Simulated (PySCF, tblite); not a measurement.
**C₆H₈GaN: geometry, infrared bands and NMR shifts**

Wanted: the infrared bands and NMR shifts of C₆H₈GaN (`C#[C][Ga@H-]([CH]=C)[N+]#CC`), by calculation.

Computed with tblite 0.8.0 and PySCF 2.14.0, with density-fitted response routines of our own, on a single molecule in the gas phase. Atoms count from 0, in the outputs and in this text.

## 1. The starting structure

16 atoms, charge 0, multiplicity 1; geometry from: force field or distance geometry start.

Bonds of the start (Å): C0–C1 1.20, C1–Ga2 1.96, Ga2–C3 1.99, C3–C4 1.32, Ga2–N5 1.86, N5–C6 1.16, C6–C7 1.47, C0–H8 1.06, Ga2–H9 1.61, C3–H10 1.09, C4–H11 1.08, C4–H12 1.08, C7–H13 1.10, C7–H14 1.11, C7–H15 1.11.

## 2. Optimising the geometry with GFN2-xTB

Job settings and geometry (Å):

```
{"job": {"kind": "relax", "xc": "GFN2-xTB", "basis": "xTB"}, "charge": 0, "multiplicity": 1}
C     -1.539500    -2.340200    -2.095700
C     -1.214300    -1.827600    -1.064300
Ga    -0.653500    -1.016100     0.628300
C     -1.998200     0.355800     1.147700
C     -2.261400     1.393800     0.383200
N      0.995200    -0.193100     0.398600
C      2.029600     0.321000     0.257500
C      3.335500     0.968300     0.088200
H     -1.840700    -2.784200    -3.007300
H     -0.562400    -2.142300     1.772500
H     -2.520000     0.229100     2.099800
H     -2.998600     2.129100     0.685300
H     -1.751400     1.525800    -0.561500
H      3.192100     2.059200    -0.012600
H      3.810500     0.581800    -0.832600
H      3.969600     0.748500     0.974000
```

The run is started by

```sh
$ OMP_NUM_THREADS=1 python probes_run.py task.json out
```

One launch serves the whole session: the jobs run in the order shown.

Standard output:

```text
step      E/eV     max force
  0    -567.60198    2.357
  1    -567.68216    3.435
  2    -567.82449    1.356
  3    -567.84746    2.352
  4    -567.88297    1.275
  5    -567.90915    0.625
  6    -567.93218    0.488
  7    -567.96724    0.294
  8    -567.97462    0.260
  9    -567.98674    0.253
 10    -567.99372    0.183
 11    -567.99748    0.196
 12    -567.99970    0.173
 13    -568.00312    0.149
 14    -568.00625    0.196
 15    -568.00890    0.170
 16    -568.01091    0.120
 17    -568.01282    0.106
 18    -568.01471    0.126
 19    -568.01620    0.142
 20    -568.01723    0.105
 21    -568.01814    0.075
 22    -568.01918    0.081
 23    -568.02034    0.119
 24    -568.02143    0.113
 25    -568.02231    0.069
 26    -568.02306    0.074
 27    -568.02378    0.076
 28    -568.02459    0.110
 29    -568.02558    0.108
 30    -568.02671    0.090
 31    -568.02778    0.087
 32    -568.02880    0.091
 33    -568.03003    0.126
 34    -568.03162    0.131
 35    -568.03333    0.104
 36    -568.03473    0.092
 37    -568.03570    0.059
 38    -568.03654    0.080
 39    -568.03760    0.091
 40    -568.03866    0.096
 41    -568.03932    0.092
 42    -568.03966    0.047
 43    -568.03985    0.028
 44    -568.03999    0.050
 45    -568.04016    0.029
 46    -568.04034    0.068
 47    -568.04051    0.029
 48    -568.04067    0.028
 49    -568.04078    0.026
 50    -568.04089    0.028
 51    -568.04100    0.025
 52    -568.04111    0.025
 53    -568.04122    0.032
 54    -568.04134    0.030
 55    -568.04146    0.030
 56    -568.04159    0.032
 57    -568.04174    0.044
 58    -568.04199    0.073
 59    -568.04249    0.104
 60    -568.04344    0.124
 61    -568.04501    0.109
 62    -568.04695    0.124
 63    -568.04861    0.074
 64    -568.04897    0.149
 65    -568.04956    0.137
 66    -568.05052    0.124
 67    -568.05122    0.053
 68    -568.05228    0.071
 69    -568.05301    0.068
 70    -568.05365    0.077
 71    -568.05497    0.104
 72    -568.05639    0.103
 73    -568.05769    0.111
 74    -568.05845    0.118
 75    -568.05968    0.077
 76    -568.06057    0.075
 77    -568.06127    0.066
 78    -568.06204    0.116
 79    -568.06296    0.071
 80    -568.06404    0.084
 81    -568.06500    0.094
 82    -568.06519    0.157
 83    -568.06647    0.080
 84    -568.06699    0.060
 85    -568.06756    0.059
 86    -568.06798    0.059
 87    -568.06846    0.070
 88    -568.06910    0.071
 89    -568.06965    0.060
 90    -568.06987    0.066
 91    -568.07016    0.034
 92    -568.07039    0.047
 93    -568.07059    0.031
 94    -568.07071    0.027
 95    -568.07088    0.047
 96    -568.07104    0.063
 97    -568.07125    0.069
 98    -568.07143    0.048
 99    -568.07155    0.024
100    -568.07161    0.019
101    -568.07165    0.020
102    -568.07168    0.019
103    -568.07174    0.015
104    -568.07181    0.021
105    -568.07188    0.021
106    -568.07195    0.036
107    -568.07202    0.027
108    -568.07211    0.029
109    -568.07224    0.025
110    -568.07251    0.040
111    -568.07267    0.040
112    -568.07291    0.046
113    -568.07312    0.056
114    -568.07328    0.034
115    -568.07339    0.022
116    -568.07345    0.031
117    -568.07353    0.035
118    -568.07364    0.036
119    -568.07377    0.030
120    -568.07391    0.026
121    -568.07403    0.044
122    -568.07417    0.048
123    -568.07435    0.061
124    -568.07455    0.035
125    -568.07472    0.034
126    -568.07481    0.022
127    -568.07486    0.019
128    -568.07490    0.019
129    -568.07494    0.016
130    -568.07498    0.014
131    -568.07502    0.015
132    -568.07505    0.020
133    -568.07508    0.020
134    -568.07510    0.014
135    -568.07510    0.008
```

Step by step: (not every step is listed)

```tsv
step	energy from step 0 (eV)	largest force (eV/Å)
0	0.0000	2.3565
1	-0.0802	3.4351
2	-0.2225	1.3563
3	-0.2455	2.3523
4	-0.2810	1.2751
5	-0.3072	0.6255
6	-0.3302	0.4875
7	-0.3653	0.2939
8	-0.3726	0.2603
20	-0.4153	0.1046
32	-0.4268	0.0910
44	-0.4380	0.0500
56	-0.4396	0.0320
68	-0.4503	0.0708
80	-0.4621	0.0842
92	-0.4684	0.0471
104	-0.4698	0.0214
116	-0.4715	0.0311
128	-0.4729	0.0190
130	-0.4730	0.0138
131	-0.4730	0.0151
132	-0.4731	0.0199
133	-0.4731	0.0201
134	-0.4731	0.0136
135	-0.4731	0.0085
```

Distances of close pairs at the start and the end, largest changes first:

```tsv
bond	before (Å)	after (Å)	change (Å)
Ga2–N5	1.857	2.068	+0.211
Ga2–H9	1.608	1.548	-0.060
C6–C7	1.467	1.425	-0.043
C7–H15	1.111	1.090	-0.021
N5–C6	1.164	1.147	-0.016
C7–H14	1.106	1.090	-0.016
C7–H13	1.105	1.090	-0.015
C3–C4	1.316	1.330	+0.015
```

The next job starts from the end point, and lists it.

## 3. Infrared spectrum with GFN2-xTB

Job settings and geometry (Å):

```
{"job": {"kind": "ir", "xc": "GFN2-xTB", "basis": "xTB"}, "charge": 0, "multiplicity": 1}
C     -1.126346    -2.034018    -2.223942
C     -0.985120    -1.670965    -1.079580
Ga    -0.901145    -1.131413     0.801529
C     -1.792651     0.597443     1.279197
C     -2.472881     1.277283     0.359909
N      1.069227    -0.505404     0.760360
C      1.988414     0.090093     0.418400
C      3.139307     0.826679     0.015140
H     -1.236416    -2.350664    -3.225447
H     -0.685620    -2.268109     1.829662
H     -1.764406     1.009107     2.290177
H     -2.988918     2.209082     0.563517
H     -2.547756     0.913730    -0.658582
H      2.880759     1.882047    -0.072425
H      3.484130     0.457738    -0.950742
H      3.931822     0.706315     0.753801
```

Standard output:

```text
mode    cm-1     km/mol
  1      14.2      0.57
  2      20.1      3.57
  3      26.0      3.08
  4      63.4      0.13
  5      66.4      0.99
  6      94.8      1.84
  7     121.7      2.68
  8     166.2      3.93
  9     189.9      4.07
 10     214.9     35.55
 11     274.2     37.76
 12     360.8      0.28
 13     365.7      1.58
 14     397.9     41.96
 15     431.2     33.18
 16     506.5     21.88
 17     532.3    191.70
 18     584.1    269.42
 19     674.7     49.47
 20     675.7     38.05
 21     916.6     20.83
 22     978.9      9.84
 23     985.5     15.11
 24     987.6     14.71
 25    1007.7     23.93
 26    1038.1      7.53
 27    1244.8     18.92
 28    1356.5     45.82
 29    1393.3     19.31
 30    1394.8     19.61
 31    1406.0      0.20
 32    1621.0      2.59
 33    1719.2    401.09
 34    2136.8     23.67
 35    2365.2    190.77
 36    2924.9     81.03
 37    3009.5     74.76
 38    3012.8      0.38
 39    3013.9      0.40
 40    3016.7      1.21
 41    3024.8     64.58
 42    3305.8     12.43
```

The strongest bands and the atoms that carry them (share of the mass-weighted mode):

```tsv
cm⁻¹	km/mol	atoms
532	191.7	H9 89 %
584	269.4	H9 84 %
675	49.5	H8 80 %, C0 17 %
1719	401.1	H9 98 %
2365	190.8	C6 61 %, N5 38 %
2925	81.0	H10 92 %
3010	74.8	H11 69 %, H12 26 %
3025	64.6	H12 67 %, H11 23 %
```

## 4. NMR shieldings: PBE0/pcSseg-1

The job, as its differences from that of step 3:

```diff
@@ -1,2 +1,2 @@
-{"job": {"kind": "ir", "xc": "GFN2-xTB", "basis": "xTB"}, "charge": 0, "multiplicity": 1}
+{"job": {"kind": "nmr", "xc": "PBE0", "basis": "pcSseg-1"}, "charge": 0, "multiplicity": 1}
 C     -1.126346    -2.034018    -2.223942
```

Level: GIAO PBE0/pcSseg-1 NMR shielding, non-relativistic, gas phase.

Standard output:

```text
coarse grid: 63392 points
cycle   1  E = -2211.9637716711  dE =  2.636e-01  |g| = 1.092e+00  |ddm| = 3.863e+00
cycle   2  E = -2211.8085158191  dE =  1.553e-01  |g| = 1.427e+00  |ddm| = 1.568e+00
cycle   3  E = -2212.0797087881  dE = -2.712e-01  |g| = 3.833e-01  |ddm| = 9.944e-01
cycle   4  E = -2212.1094255959  dE = -2.972e-02  |g| = 9.733e-02  |ddm| = 2.548e-01
cycle   5  E = -2212.1111066932  dE = -1.681e-03  |g| = 1.871e-02  |ddm| = 7.380e-02
cycle   6  E = -2212.1111674936  dE = -6.080e-05  |g| = 8.847e-03  |ddm| = 1.865e-02
cycle   7  E = -2212.1111846940  dE = -1.720e-05  |g| = 3.033e-03  |ddm| = 7.175e-03
cycle   8  E = -2212.1111869817  dE = -2.288e-06  |g| = 4.108e-04  |ddm| = 2.307e-03
final grid: 134512 points
cycle   9  E = -2212.1112139382  dE =  7.076e-08  |g| = 7.692e-04  |ddm| = 1.969e-03
cycle  10  E = -2212.1112133115  dE =  6.268e-07  |g| = 1.807e-03  |ddm| = 1.672e-03
cycle  11  E = -2212.1112140840  dE = -7.725e-07  |g| = 1.286e-04  |ddm| = 1.118e-03
cycle  12  E = -2212.1112140882  dE = -4.191e-09  |g| = 2.430e-05  |ddm| = 1.124e-04
cycle  13  E = -2212.1112140883  dE = -1.050e-10  |g| = 9.264e-06  |ddm| = 1.914e-05
converged SCF energy = -2212.1112140883

GIAO shielding tensors (ppm)
atom      isotropic    diamagn.    paramagn.     s11        s22        s33       span
  0 C       86.199     262.282    -176.084     -2.997      2.567    259.026    262.022
  1 C       87.362     264.860    -177.499    -16.306    -11.245    289.636    305.942
  2 Ga    1533.197    2636.847   -1103.650   1410.393   1545.598   1643.601    233.208
  3 C       32.842     259.715    -226.873    -92.480     16.752    174.253    266.732
  4 C       42.708     255.362    -212.654    -83.126     51.731    159.519    242.644
  5 N       16.255     339.731    -323.476   -139.037   -136.945    324.749    463.786
  6 C       57.965     272.276    -214.311    -51.604    -46.696    272.195    323.799
  7 C      186.086     250.142     -64.056    177.668    178.255    202.334     24.666
  8 H       30.117      34.321      -4.204     24.584     24.814     40.953     16.369
  9 H       27.602      27.758      -0.156     21.425     22.658     38.723     17.298
 10 H       24.755      31.232      -6.477     22.073     24.976     27.216      5.143
 11 H       25.071      29.178      -4.106     22.057     24.463     28.694      6.637
 12 H       25.228      33.293      -8.065     22.226     23.390     30.069      7.843
 13 H       29.423      29.535      -0.112     24.365     27.749     36.155     11.790
 14 H       29.375      28.187       1.188     24.338     27.563     36.226     11.887
 15 H       29.466      25.124       4.342     24.462     26.972     36.965     12.502
```

Run time: 44 s. Hardware: 1 thread of Arm Neoverse V2, shared host; peak memory 1 GiB.

Shifts follow as δ = σ(reference) − σ, with reference shieldings (ppm) from runs at the same level and on the same kind of geometry: 1H TMS 31.72, 13C TMS 186.9, 15N NH3 267.7. The references are single molecules in the gas phase, so shifts against H2O, NH3, PH3, H3PO4 or CFCl3 are not on the usual liquid scales and can be off by tens of ppm. Atoms listed in one row are averaged.

```tsv
atoms	environment	σ (ppm)	δ (ppm)
C3	alkene CH	32.8	154.1
C4	terminal =CH2 carbon	42.7	144.2
C6	nitrilium-type carbon	58.0	129.0
C0	terminal alkyne carbon	86.2	100.7
C1	alkyne carbon	87.4	99.6
C7	methyl carbon α to a nitrile	186.1	0.8
H10	hydrogen on an alkene CH	24.76	6.96
H11	hydrogen on a terminal =CH2 carbon	25.07	6.65
H12	hydrogen on a terminal =CH2 carbon	25.23	6.49
H9	hydrogen on a Ga bonded to 2 C, N	27.60	4.12
H13, H14, H15	hydrogen on a methyl carbon α to a nitrile	29.42	2.30
H8	hydrogen on a terminal alkyne carbon	30.12	1.60
Ga2	Ga bonded to 2 C, N, H	1533	–
N5	donor nitrogen of a Lewis adduct	16.3	251.5
```

Charges from the same density, by scheme (e):

```tsv
atoms	Mulliken	IAO	Hirshfeld	ESP fit
C0	-0.29	-0.25	-0.14	-0.40
C1	-0.22	-0.30	-0.21	-0.25
Ga2	0.93	0.56	0.34	0.68
C3	-0.57	-0.42	-0.18	-0.44
C4	-0.16	-0.29	-0.11	-0.26
N5	-0.47	-0.15	-0.09	-0.39
C6	0.21	0.26	0.18	0.51
C7	-0.19	-0.46	-0.06	-0.57
```

Mayer bond orders: C0–C1 2.66, C1–Ga2 0.70, Ga2–C3 0.76, C3–C4 1.96, Ga2–N5 0.24, N5–C6 2.78, C6–C7 1.07.

The fields below are evaluated on a grid from the run's orbitals.

Frontier orbitals at PBE0/pcSseg-1, with the share of their density that lies nearest to each atom:

```tsv
orbital	energy (eV)	lies on
HOMO	-6.94	C0 23 %; H9 20 %; C1, C3 about 17 % each
LUMO	-0.70	C6 37 %; N5 30 %; H15 9 %
```

ELF in a plane through or near 4 of the atoms.

Ten even steps from ' ' (0.00) to '@' (0.99):
```
                                                        
                                                        
                                                        
                                                        
                                ....                    
                              ==%%%%::                  
                            ..++%%%%==......            
        ..--::      ....    ::++==..**##**==..          
      ++@@@@@@==--++**++--  ..####==####**++..          
      **@@@@@@**@@::--%%##==..--====::......            
        --**++++%%==**%%##--......::                    
          ..--....--++==::  --%%%%%%==..                
                          ::**--##--**==::              
                          ==**##++%%##++--              
                          ==**######**++::              
                          ::==++****==::..              
                              ..::::..                  
                                                        
                                                        
                                                        
```
The map spans 13.2 Å across and 12.8 Å up, centred on the molecule. Atoms in the plane (x, y in Å): C1 (1.2, -1.9), C3 (1.7, 1.5), C6 (-2.0, 0.1), H15 (-4.0, 0.6).

On the surface of density 0.002 e/bohr³ the electrostatic potential runs from -1.51 V near C1 to 2.02 V near H15.

## 5. Outcome

```
                                                              quantity                                      value
                             strongest single infrared mode (GFN2-xTB)                      1719 cm⁻¹, 401 km/mol
                                          zero-point energy (GFN2-xTB)                              68.1 kcal/mol
                                13C shifts against TMS (PBE0/pcSseg-1)  154.1, 144.2, 129.0, 100.7, 99.6, 0.8 ppm
1H shifts against TMS (PBE0/pcSseg-1, means over atoms taken as alike)     6.96, 6.65, 6.49, 4.12, 2.30, 1.60 ppm
                                15N shifts against NH3 (PBE0/pcSseg-1)                                  251.5 ppm
                                      shieldings of Ga (PBE0/pcSseg-1)                             Ga2 1533.2 ppm
                                 surface potential, least and greatest                         -1.51 V and 2.02 V
```

Over 135 steps the energy fell by 0.473 eV; of the close pairs, Ga2–N5 changed most, 1.857 to 2.068 Å. All 42 modes are real, so the xTB geometry is a minimum. The strongest single mode, at 1719 cm⁻¹, moves mainly H9. Unscaled tight-binding wavenumbers are off by several per cent, some by more. Its intensities can rank the bands wrongly. The most deshielded carbon is C3 (alkene CH), at 154.1 ppm: an sp2 carbon of a C=C bond. H10 (hydrogen on an alkene CH) lies farthest downfield among hydrogen, at 6.96 ppm; olefinic region. At PBE0/pcSseg-1: The widest tensor belongs to N5: span 464 ppm, with a paramagnetic part of -323 ppm. At PBE0/pcSseg-1, counted by nearest atom on the grid, the HOMO lies on C0 23 %; H9 20 %, the LUMO on C6 37 %; N5 30 %. Spin-orbit coupling is left out, which matters for shieldings and couplings at and beside the heavy atoms.
